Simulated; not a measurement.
# Filling a hard-walled sphere of radius 1.59 bohr*, with a point charge of +1 at the centre, 11 to 24 electrons, part 2 of 3

a radial solver, non-relativistic spin-polarised Kohn-Sham, PBE, spherically averaged shells. The steps go on from the part before.

### 8 Electron number 17

Next run: add 1d down. Settings of this run:

```ini
kind = hard wall
xc = PBE
radius = 1.59  # bohr
z = 1  # e
electrons = 17
background = 0  # e
configuration = 1s2 1p6 1d(up 5, down 4)
```

Results of the run (chosen fields of its result record, rounded):

```text
{
  "status": "converged",
  "energy_total [hartree]": 182.707992,
  "energy_kinetic [hartree]": 89.41877,
  "energy_external [hartree]": -17.95697,
  "energy_hartree [hartree]": 127.1966,
  "energy_xc [hartree]": -15.95039,
  "energy_background [hartree]": 0.0,
  "orbitals [level, occupation, hartree, mean radius in bohr]": [
    ["1s up", 1, 15.2824, 0.876762],
    ["1p up", 3, 16.9441, 1.00918],
    ["1d up", 5, 19.1672, 1.07817],
    ["1s down", 1, 15.3127, 0.874872],
    ["1p down", 3, 16.9819, 1.00862],
    ["1d down", 4, 19.2077, 1.07795]
  ],
  "r2_mean [bohr^2]": 1.1201,
  "mag [bohr magneton]": 1,
  "err": 1e-09
}
```

Next run: add 2s up. Changed: configuration = 1s2 1p6 1d(up 5, down 3) 2s(up 1, down 0).

Result:

```text
{
  "status": "converged",
  "energy_total [hartree]": 184.030409,
  "energy_kinetic [hartree]": 90.79549,
  "energy_external [hartree]": -19.02504,
  "energy_hartree [hartree]": 128.246,
  "energy_xc [hartree]": -15.98602,
  "energy_background [hartree]": 0.0,
  "orbitals [level, occupation, hartree, mean radius in bohr]": [
    ["1s up", 1, 15.3542, 0.886223],
    ["1p up", 3, 16.9783, 1.0137],
    ["1d up", 5, 19.1798, 1.0807],
    ["2s up", 1, 20.6398, 0.730542],
    ["1s down", 1, 15.4935, 0.896409],
    ["1p down", 3, 17.0791, 1.01392],
    ["1d down", 3, 19.2794, 1.07999]
  ],
  "r2_mean [bohr^2]": 1.09954,
  "mag [bohr magneton]": 3,
  "err": 1.5e-09
}
```

Next run: add 2s down. Changed: configuration = 1s2 1p6 1d(up 5, down 3) 2s(up 0, down 1).

Result:

```text
{
  "status": "converged",
  "energy_total [hartree]": 184.063265,
  "energy_kinetic [hartree]": 90.80794,
  "energy_external [hartree]": -19.02316,
  "energy_hartree [hartree]": 128.2342,
  "energy_xc [hartree]": -15.95567,
  "energy_background [hartree]": 0.0,
  "orbitals [level, occupation, hartree, mean radius in bohr]": [
    ["1s up", 1, 15.4272, 0.89983],
    ["1p up", 3, 16.9996, 1.01502],
    ["1d up", 5, 19.1946, 1.08044],
    ["1s down", 1, 15.4166, 0.882643],
    ["1p down", 3, 17.0548, 1.0127],
    ["1d down", 3, 19.2611, 1.08039],
    ["2s down", 1, 20.6714, 0.73243]
  ],
  "r2_mean [bohr^2]": 1.099744,
  "mag [bohr magneton]": 1,
  "err": 1.3e-09
}
```

| candidate | configuration | above the lowest (hartree*) |
| --- | --- | --- |
| add 1d down | 1s2 1p6 1d(up 5, down 4) | lowest |
| add 2s up | 1s2 1p6 1d(up 5, down 3) 2s(up 1, down 0) | 1.32 |
| add 2s down | 1s2 1p6 1d(up 5, down 3) 2s(up 0, down 1) | 1.36 |

Kept: 1s2 1p6 1d(up 5, down 4).

### 9 Electron number 18

Next run: add 1d down. Settings of this run:

```ini
kind = hard wall
xc = PBE
radius = 1.59  # bohr
z = 1  # e
electrons = 18
background = 0  # e
configuration = 1s2 1p6 1d10
```

Results of the run (chosen fields of its result record, rounded):

```text
{
  "status": "converged",
  "energy_total [hartree]": 202.30966,
  "energy_kinetic [hartree]": 96.40359,
  "energy_external [hartree]": -18.84853,
  "energy_hartree [hartree]": 141.9096,
  "energy_xc [hartree]": -17.15501,
  "energy_background [hartree]": 0.0,
  "orbitals [level, occupation, hartree, mean radius in bohr]": [
    ["1s up", 1, 16.1473, 0.88195],
    ["1p up", 3, 17.7884, 1.0125],
    ["1d up", 5, 19.9959, 1.08058],
    ["1s down", 1, 16.1473, 0.88195],
    ["1p down", 3, 17.7884, 1.0125],
    ["1d down", 5, 19.9959, 1.08058]
  ],
  "r2_mean [bohr^2]": 1.131377,
  "mag [bohr magneton]": 0,
  "err": 2.3e-10
}
```

Next run: add 2s up. Changed: configuration = 1s2 1p6 1d(up 5, down 4) 2s(up 1, down 0).

Result:

```text
{
  "status": "converged",
  "energy_total [hartree]": 203.701922,
  "energy_kinetic [hartree]": 97.78841,
  "energy_external [hartree]": -19.92148,
  "energy_hartree [hartree]": 142.9838,
  "energy_xc [hartree]": -17.14878,
  "energy_background [hartree]": 0.0,
  "orbitals [level, occupation, hartree, mean radius in bohr]": [
    ["1s up", 1, 16.2179, 0.891283],
    ["1p up", 3, 17.8225, 1.01698],
    ["1d up", 5, 20.0088, 1.08311],
    ["2s up", 1, 21.4968, 0.728466],
    ["1s down", 1, 16.323, 0.903402],
    ["1p down", 3, 17.882, 1.01786],
    ["1d down", 4, 20.064, 1.08268]
  ],
  "r2_mean [bohr^2]": 1.11172,
  "mag [bohr magneton]": 2,
  "err": 1.4e-09
}
```

Next run: add 2s down. Changed: configuration = 1s2 1p6 1d(up 5, down 4) 2s(up 0, down 1).

Result:

```text
{
  "status": "converged",
  "energy_total [hartree]": 203.717492,
  "energy_kinetic [hartree]": 97.79449,
  "energy_external [hartree]": -19.92077,
  "energy_hartree [hartree]": 142.9782,
  "energy_xc [hartree]": -17.13445,
  "energy_background [hartree]": 0.0,
  "orbitals [level, occupation, hartree, mean radius in bohr]": [
    ["1s up", 1, 16.2909, 0.904973],
    ["1p up", 3, 17.844, 1.01835],
    ["1d up", 5, 20.0236, 1.08288],
    ["1s down", 1, 16.2482, 0.889615],
    ["1p down", 3, 17.8592, 1.01652],
    ["1d down", 4, 20.0477, 1.08297],
    ["2s down", 1, 21.5118, 0.72932]
  ],
  "r2_mean [bohr^2]": 1.111807,
  "mag [bohr magneton]": 0,
  "err": 1.2e-09
}
```

| candidate | configuration | above the lowest (hartree*) |
| --- | --- | --- |
| add 1d down | 1s2 1p6 1d10 | lowest |
| add 2s up | 1s2 1p6 1d(up 5, down 4) 2s(up 1, down 0) | 1.39 |
| add 2s down | 1s2 1p6 1d(up 5, down 4) 2s(up 0, down 1) | 1.41 |

The series goes on from 1s2 1p6 1d10.

From the same record, its empty bound levels (hartree) and its density (bohr, e/bohr³):

```text
empty: [["2s up", 21.399], ["1f up", 22.785], ["2p up", 25.758], ["2s down", 21.399], ["1f down", 22.785], ["2p down", 25.758]]
r: [0.04255, 0.1218, 0.2011, 0.2804, 0.3596, 0.4389, 0.5182, 0.5975, 0.6767, 0.756, 0.8353, 0.9146, 0.9938, 1.073, 1.152, 1.232, 1.311, 1.39, 1.469, 1.549]
n: [0.7786, 0.707, 0.6886, 0.7207, 0.8035, 0.9374, 1.119, 1.339, 1.58, 1.817, 2.018, 2.143, 2.157, 2.034, 1.768, 1.378, 0.9315, 0.5086, 0.1888, 0.02108]
```

### 10 N = 19

Next run: add 2s up. Settings of this run:

```ini
kind = hard wall
xc = PBE
radius = 1.59  # bohr
z = 1  # e
electrons = 19
background = 0  # e
configuration = 1s2 1p6 1d10 2s(up 1, down 0)
```

Results of the run (chosen fields of its result record, rounded):

```text
{
  "status": "converged",
  "energy_total [hartree]": 224.15914,
  "energy_kinetic [hartree]": 104.819,
  "energy_external [hartree]": -20.81536,
  "energy_hartree [hartree]": 158.5115,
  "energy_xc [hartree]": -18.35608,
  "energy_background [hartree]": 0.0,
  "orbitals [level, occupation, hartree, mean radius in bohr]": [
    ["1s up", 1, 17.0789, 0.896291],
    ["1p up", 3, 18.6644, 1.0202],
    ["1d up", 5, 20.8358, 1.08547],
    ["2s up", 1, 22.3521, 0.72638],
    ["1s down", 1, 17.1517, 0.910042],
    ["1p down", 3, 18.686, 1.02161],
    ["1d down", 5, 20.8507, 1.08526]
  ],
  "r2_mean [bohr^2]": 1.123024,
  "mag [bohr magneton]": 1,
  "err": 1.3e-09
}
```

Next run: add 1f up. Changed: configuration = 1s2 1p6 1d10 1f(up 1, down 0).

Result:

```text
{
  "status": "converged",
  "energy_total [hartree]": 225.476072,
  "energy_kinetic [hartree]": 106.4356,
  "energy_external [hartree]": -19.6995,
  "energy_hartree [hartree]": 157.1247,
  "energy_xc [hartree]": -18.38472,
  "energy_background [hartree]": 0.0,
  "orbitals [level, occupation, hartree, mean radius in bohr]": [
    ["1s up", 1, 16.9621, 0.88779],
    ["1p up", 3, 18.5804, 1.01596],
    ["1d up", 5, 20.7718, 1.08301],
    ["1f up", 1, 23.5479, 1.13009],
    ["1s down", 1, 16.9863, 0.885458],
    ["1p down", 3, 18.6137, 1.01494],
    ["1d down", 5, 20.8099, 1.08245]
  ],
  "r2_mean [bohr^2]": 1.146041,
  "mag [bohr magneton]": 1,
  "err": 1.2e-09
}
```

| candidate | configuration | above the lowest (hartree*) |
| --- | --- | --- |
| add 2s up | 1s2 1p6 1d10 2s(up 1, down 0) | lowest |
| add 1f up | 1s2 1p6 1d10 1f(up 1, down 0) | 1.32 |

Kept: 1s2 1p6 1d10 2s(up 1, down 0).

### 11 Electron number 20

Next run: add 2s down. Settings of this run:

```ini
kind = hard wall
xc = PBE
radius = 1.59  # bohr
z = 1  # e
electrons = 20
background = 0  # e
configuration = 1s2 1p6 1d10 2s2
```

Results of the run (chosen fields of its result record, rounded):

```text
{
  "status": "converged",
  "energy_total [hartree]": 247.2499,
  "energy_kinetic [hartree]": 113.1602,
  "energy_external [hartree]": -22.75969,
  "energy_hartree [hartree]": 176.3534,
  "energy_xc [hartree]": -19.5041,
  "energy_background [hartree]": 0.0,
  "orbitals [level, occupation, hartree, mean radius in bohr]": [
    ["1s up", 1, 18.0744, 0.922443],
    ["1p up", 3, 19.5633, 1.02923],
    ["1d up", 5, 21.6929, 1.0902],
    ["2s up", 1, 23.587, 0.720092],
    ["1s down", 1, 18.0744, 0.922443],
    ["1p down", 3, 19.5633, 1.02923],
    ["1d down", 5, 21.6929, 1.0902],
    ["2s down", 1, 23.587, 0.720092]
  ],
  "r2_mean [bohr^2]": 1.113907,
  "mag [bohr magneton]": 0,
  "err": 2e-10
}
```

Next run: add 1f up. Changed: configuration = 1s2 1p6 1d10 2s(up 1, down 0) 1f(up 1, down 0).

Result:

```text
{
  "status": "converged",
  "energy_total [hartree]": 248.139064,
  "energy_kinetic [hartree]": 114.8814,
  "energy_external [hartree]": -21.67003,
  "energy_hartree [hartree]": 174.5311,
  "energy_xc [hartree]": -19.60339,
  "energy_background [hartree]": 0.0,
  "orbitals [level, occupation, hartree, mean radius in bohr]": [
    ["1s up", 1, 17.8909, 0.901811],
    ["1p up", 3, 19.4556, 1.02348],
    ["1d up", 5, 21.612, 1.08778],
    ["2s up", 1, 23.1662, 0.723904],
    ["1f up", 1, 24.362, 1.13333],
    ["1s down", 1, 17.9883, 0.913574],
    ["1p down", 3, 19.5098, 1.02404],
    ["1d down", 5, 21.6634, 1.08712]
  ],
  "r2_mean [bohr^2]": 1.137388,
  "mag [bohr magneton]": 2,
  "err": 1.5e-09
}
```

Next run: add 1f down. Changed: configuration = 1s2 1p6 1d10 2s(up 1, down 0) 1f(up 0, down 1).

Result:

```text
{
  "status": "converged",
  "energy_total [hartree]": 248.153987,
  "energy_kinetic [hartree]": 114.8884,
  "energy_external [hartree]": -21.66842,
  "energy_hartree [hartree]": 174.5237,
  "energy_xc [hartree]": -19.58974,
  "energy_background [hartree]": 0.0,
  "orbitals [level, occupation, hartree, mean radius in bohr]": [
    ["1s up", 1, 17.9153, 0.899732],
    ["1p up", 3, 19.4878, 1.02259],
    ["1d up", 5, 21.6485, 1.0873],
    ["2s up", 1, 23.1804, 0.725145],
    ["1s down", 1, 17.962, 0.91558],
    ["1p down", 3, 19.476, 1.02496],
    ["1d down", 5, 21.6254, 1.08764],
    ["1f down", 1, 24.376, 1.13297]
  ],
  "r2_mean [bohr^2]": 1.137488,
  "mag [bohr magneton]": 0,
  "err": 1.5e-09
}
```

| candidate | configuration | above the lowest (hartree*) |
| --- | --- | --- |
| add 2s down | 1s2 1p6 1d10 2s2 | lowest |
| add 1f up | 1s2 1p6 1d10 2s(up 1, down 0) 1f(up 1, down 0) | 0.889 |
| add 1f down | 1s2 1p6 1d10 2s(up 1, down 0) 1f(up 0, down 1) | 0.904 |

Kept: 1s2 1p6 1d10 2s2.

### 12 Electron number 21

Next run: add 1f up. Settings of this run:

```ini
kind = hard wall
xc = PBE
radius = 1.59  # bohr
z = 1  # e
electrons = 21
background = 0  # e
configuration = 1s2 1p6 1d10 2s2 1f(up 1, down 0)
```

Results of the run (chosen fields of its result record, rounded):

```text
{
  "status": "converged",
  "energy_total [hartree]": 272.060481,
  "energy_kinetic [hartree]": 123.2568,
  "energy_external [hartree]": -23.61447,
  "energy_hartree [hartree]": 193.1723,
  "energy_xc [hartree]": -20.75411,
  "energy_background [hartree]": 0.0,
  "orbitals [level, occupation, hartree, mean radius in bohr]": [
    ["1s up", 1, 18.8821, 0.927695],
    ["1p up", 3, 20.3523, 1.03241],
    ["1d up", 5, 22.4677, 1.09245],
    ["2s up", 1, 24.4031, 0.717908],
    ["1f up", 1, 25.1921, 1.13626],
    ["1s down", 1, 18.9085, 0.925886],
    ["1p down", 3, 20.3852, 1.0316],
    ["1d down", 5, 22.5043, 1.09201],
    ["2s down", 1, 24.4174, 0.718903]
  ],
  "r2_mean [bohr^2]": 1.128143,
  "mag [bohr magneton]": 1,
  "err": 1.5e-09
}
```

Next run: add 1g up. Changed: configuration = 1s2 1p6 1d10 2s2 1g(up 1, down 0).

Result:

```text
{
  "status": "converged",
  "energy_total [hartree]": 275.351567,
  "energy_kinetic [hartree]": 126.7714,
  "energy_external [hartree]": -23.58918,
  "energy_hartree [hartree]": 192.9074,
  "energy_xc [hartree]": -20.73804,
  "energy_background [hartree]": 0.0,
  "orbitals [level, occupation, hartree, mean radius in bohr]": [
    ["1s up", 1, 18.8685, 0.927109],
    ["1p up", 3, 20.3408, 1.03222],
    ["1d up", 5, 22.4571, 1.09238],
    ["2s up", 1, 24.3829, 0.718174],
    ["1g up", 1, 28.4731, 1.17068],
    ["1s down", 1, 18.8921, 0.92498],
    ["1p down", 3, 20.372, 1.03107],
    ["1d down", 5, 22.4935, 1.09166],
    ["2s down", 1, 24.3991, 0.719364]
  ],
  "r2_mean [bohr^2]": 1.131208,
  "mag [bohr magneton]": 1,
  "err": 1.5e-09
}
```

Next run: move 2s down to 1f up. Changed: configuration = 1s2 1p6 1d10 2s(up 1, down 0) 1f(up 2, down 0).

Result:

```text
{
  "status": "converged",
  "energy_total [hartree]": 272.883711,
  "energy_kinetic [hartree]": 124.9714,
  "energy_external [hartree]": -22.52332,
  "energy_hartree [hartree]": 191.3267,
  "energy_xc [hartree]": -20.89107,
  "energy_background [hartree]": 0.0,
  "orbitals [level, occupation, hartree, mean radius in bohr]": [
    ["1s up", 1, 18.7025, 0.907121],
    ["1p up", 3, 20.2475, 1.02663],
    ["1d up", 5, 22.3896, 1.08999],
    ["2s up", 1, 23.9808, 0.721532],
    ["1f up", 2, 25.1276, 1.13499],
    ["1s down", 1, 18.8233, 0.917096],
    ["1p down", 3, 20.332, 1.02644],
    ["1d down", 5, 22.4749, 1.08895]
  ],
  "r2_mean [bohr^2]": 1.150627,
  "mag [bohr magneton]": 3,
  "err": 2e-09
}
```

Next run: move 2s down to 1f down. Changed: configuration = 1s2 1p6 1d10 2s(up 1, down 0) 1f(up 1, down 1).

Result:

```text
{
  "status": "converged",
  "energy_total [hartree]": 272.936084,
  "energy_kinetic [hartree]": 124.9793,
  "energy_external [hartree]": -22.52133,
  "energy_hartree [hartree]": 191.3177,
  "energy_xc [hartree]": -20.83959,
  "energy_background [hartree]": 0.0,
  "orbitals [level, occupation, hartree, mean radius in bohr]": [
    ["1s up", 1, 18.7255, 0.905229],
    ["1p up", 3, 20.2775, 1.02584],
    ["1d up", 5, 22.4233, 1.08959],
    ["2s up", 1, 23.9934, 0.722653],
    ["1f up", 1, 25.1636, 1.13477],
    ["1s down", 1, 18.7968, 0.919082],
    ["1p down", 3, 20.2982, 1.02736],
    ["1d down", 5, 22.4368, 1.08947],
    ["1f down", 1, 25.1776, 1.13443]
  ],
  "r2_mean [bohr^2]": 1.150742,
  "mag [bohr magneton]": 1,
  "err": 1.8e-09
}
```

| candidate | configuration | above the lowest (hartree*) |
| --- | --- | --- |
| add 1f up | 1s2 1p6 1d10 2s2 1f(up 1, down 0) | lowest |
| add 1g up | 1s2 1p6 1d10 2s2 1g(up 1, down 0) | 3.29 |
| move 2s down to 1f up | 1s2 1p6 1d10 2s(up 1, down 0) 1f(up 2, down 0) | 0.823 |
| move 2s down to 1f down | 1s2 1p6 1d10 2s(up 1, down 0) 1f(up 1, down 1) | 0.876 |

Kept: 1s2 1p6 1d10 2s2 1f(up 1, down 0).

From the same record, its empty bound levels (hartree) and its density (bohr, e/bohr³):

```text
empty: [["2p up", 28.608], ["1g up", 28.483], ["2d up", 33.033], ["1f down", 25.231], ["2p down", 28.625], ["1g down", 28.524], ["2d down", 33.053]]
r: [0.04249, 0.1218, 0.201, 0.2803, 0.3596, 0.4389, 0.5182, 0.5974, 0.6767, 0.756, 0.8353, 0.9145, 0.9938, 1.073, 1.152, 1.232, 1.311, 1.39, 1.469, 1.549]
n: [4.896, 4.107, 3.397, 2.781, 2.28, 1.909, 1.678, 1.59, 1.632, 1.777, 1.978, 2.172, 2.289, 2.265, 2.061, 1.673, 1.169, 0.6547, 0.2472, 0.02786]
```

### 13 N = 22

Next run: add 1f up. Settings of this run:

```ini
kind = hard wall
xc = PBE
radius = 1.59  # bohr
z = 1  # e
electrons = 22
background = 0  # e
configuration = 1s2 1p6 1d10 2s2 1f(up 2, down 0)
```

Results of the run (chosen fields of its result record, rounded):

```text
{
  "status": "converged",
  "energy_total [hartree]": 297.634775,
  "energy_kinetic [hartree]": 133.3813,
  "energy_external [hartree]": -24.4679,
  "energy_hartree [hartree]": 210.7656,
  "energy_xc [hartree]": -22.04421,
  "energy_background [hartree]": 0.0,
  "orbitals [level, occupation, hartree, mean radius in bohr]": [
    ["1s up", 1, 19.6896, 0.93274],
    ["1p up", 3, 21.1421, 1.03545],
    ["1d up", 5, 23.2439, 1.09461],
    ["2s up", 1, 25.2197, 0.71583],
    ["1f up", 2, 25.9567, 1.1379],
    ["1s down", 1, 19.7409, 0.929315],
    ["1p down", 3, 21.2056, 1.03394],
    ["1d down", 5, 23.3144, 1.09381],
    ["2s down", 1, 25.2467, 0.717696]
  ],
  "r2_mean [bohr^2]": 1.141314,
  "mag [bohr magneton]": 2,
  "err": 1.7e-09
}
```

Next run: add 1f down. Changed: configuration = 1s2 1p6 1d10 2s2 1f(up 1, down 1).

Result:

```text
{
  "status": "converged",
  "energy_total [hartree]": 297.672171,
  "energy_kinetic [hartree]": 133.3823,
  "energy_external [hartree]": -24.46752,
  "energy_hartree [hartree]": 210.7639,
  "energy_xc [hartree]": -22.00647,
  "energy_background [hartree]": 0.0,
  "orbitals [level, occupation, hartree, mean radius in bohr]": [
    ["1s up", 1, 19.7144, 0.931106],
    ["1p up", 3, 21.1727, 1.03474],
    ["1d up", 5, 23.2778, 1.09424],
    ["2s up", 1, 25.2324, 0.716714],
    ["1f up", 1, 25.9927, 1.13769],
    ["1s down", 1, 19.7144, 0.931106],
    ["1p down", 3, 21.1727, 1.03474],
    ["1d down", 5, 23.2778, 1.09424],
    ["2s down", 1, 25.2324, 0.716714],
    ["1f down", 1, 25.9927, 1.13769]
  ],
  "r2_mean [bohr^2]": 1.141332,
  "mag [bohr magneton]": 0,
  "err": 2.3e-10
}
```

Next run: add 1g up. Changed: configuration = 1s2 1p6 1d10 2s2 1f(up 1, down 0) 1g(up 1, down 0).

Result:

```text
{
  "status": "converged",
  "energy_total [hartree]": 300.915815,
  "energy_kinetic [hartree]": 136.8917,
  "energy_external [hartree]": -24.44306,
  "energy_hartree [hartree]": 210.4969,
  "energy_xc [hartree]": -22.02974,
  "energy_background [hartree]": 0.0,
  "orbitals [level, occupation, hartree, mean radius in bohr]": [
    ["1s up", 1, 19.6762, 0.932155],
    ["1p up", 3, 21.1308, 1.03525],
    ["1d up", 5, 23.2336, 1.09453],
    ["2s up", 1, 25.2, 0.716084],
    ["1f up", 1, 25.9469, 1.13786],
    ["1g up", 1, 29.228, 1.17195],
    ["1s down", 1, 19.7249, 0.928425],
    ["1p down", 3, 21.1927, 1.03343],
    ["1d down", 5, 23.3038, 1.09346],
    ["2s down", 1, 25.2287, 0.71815]
  ],
  "r2_mean [bohr^2]": 1.144199,
  "mag [bohr magneton]": 2,
  "err": 1.6e-09
}
```

Next run: move 1f up to 1f down: the same state as a run above.

Next run: move 2s down to 1f up. Changed: configuration = 1s2 1p6 1d10 2s(up 1, down 0) 1f(up 3, down 0).

Result:

```text
{
  "status": "converged",
  "energy_total [hartree]": 298.394723,
  "energy_kinetic [hartree]": 135.0897,
  "energy_external [hartree]": -23.37517,
  "energy_hartree [hartree]": 208.8965,
  "energy_xc [hartree]": -22.21623,
  "energy_background [hartree]": 0.0,
  "orbitals [level, occupation, hartree, mean radius in bohr]": [
    ["1s up", 1, 19.5134, 0.912253],
    ["1p up", 3, 21.0396, 1.02966],
    ["1d up", 5, 23.1681, 1.09213],
    ["2s up", 1, 24.7958, 0.719248],
    ["1f up", 3, 25.8946, 1.13661],
    ["1s down", 1, 19.6567, 0.920604],
    ["1p down", 3, 21.1529, 1.02882],
    ["1d down", 5, 23.285, 1.09077]
  ],
  "r2_mean [bohr^2]": 1.162896,
  "mag [bohr magneton]": 4,
  "err": 1.4e-09
}
```

Next run: move 2s down to 1f down. Changed: configuration = 1s2 1p6 1d10 2s(up 1, down 0) 1f(up 2, down 1).

Result:

```text
{
  "status": "converged",
  "energy_total [hartree]": 298.481774,
  "energy_kinetic [hartree]": 135.0984,
  "energy_external [hartree]": -23.3729,
  "energy_hartree [hartree]": 208.8861,
  "energy_xc [hartree]": -22.12977,
  "energy_background [hartree]": 0.0,
  "orbitals [level, occupation, hartree, mean radius in bohr]": [
    ["1s up", 1, 19.5353, 0.910514],
    ["1p up", 3, 21.0679, 1.02896],
    ["1d up", 5, 23.1996, 1.09178],
    ["2s up", 1, 24.807, 0.720269],
    ["1f up", 2, 25.9281, 1.13642],
    ["1s down", 1, 19.63, 0.922572],
    ["1p down", 3, 21.119, 1.02973],
    ["1d down", 5, 23.247, 1.09127],
    ["1f down", 1, 25.9781, 1.13587]
  ],
  "r2_mean [bohr^2]": 1.16302,
  "mag [bohr magneton]": 2,
  "err": 8.6e-10
}
```

| candidate | configuration | above the lowest (hartree*) |
| --- | --- | --- |
| add 1f up | 1s2 1p6 1d10 2s2 1f(up 2, down 0) | lowest |
| add 1f down | 1s2 1p6 1d10 2s2 1f(up 1, down 1) | 0.0374 |
| add 1g up | 1s2 1p6 1d10 2s2 1f(up 1, down 0) 1g(up 1, down 0) | 3.28 |
| move 1f up to 1f down | 1s2 1p6 1d10 2s2 1f(up 1, down 1) | 0.0374 |
| move 2s down to 1f up | 1s2 1p6 1d10 2s(up 1, down 0) 1f(up 3, down 0) | 0.760 |
| move 2s down to 1f down | 1s2 1p6 1d10 2s(up 1, down 0) 1f(up 2, down 1) | 0.847 |

Lowest: 1s2 1p6 1d10 2s2 1f(up 2, down 0).

(Part 2 of 3 ends here.)
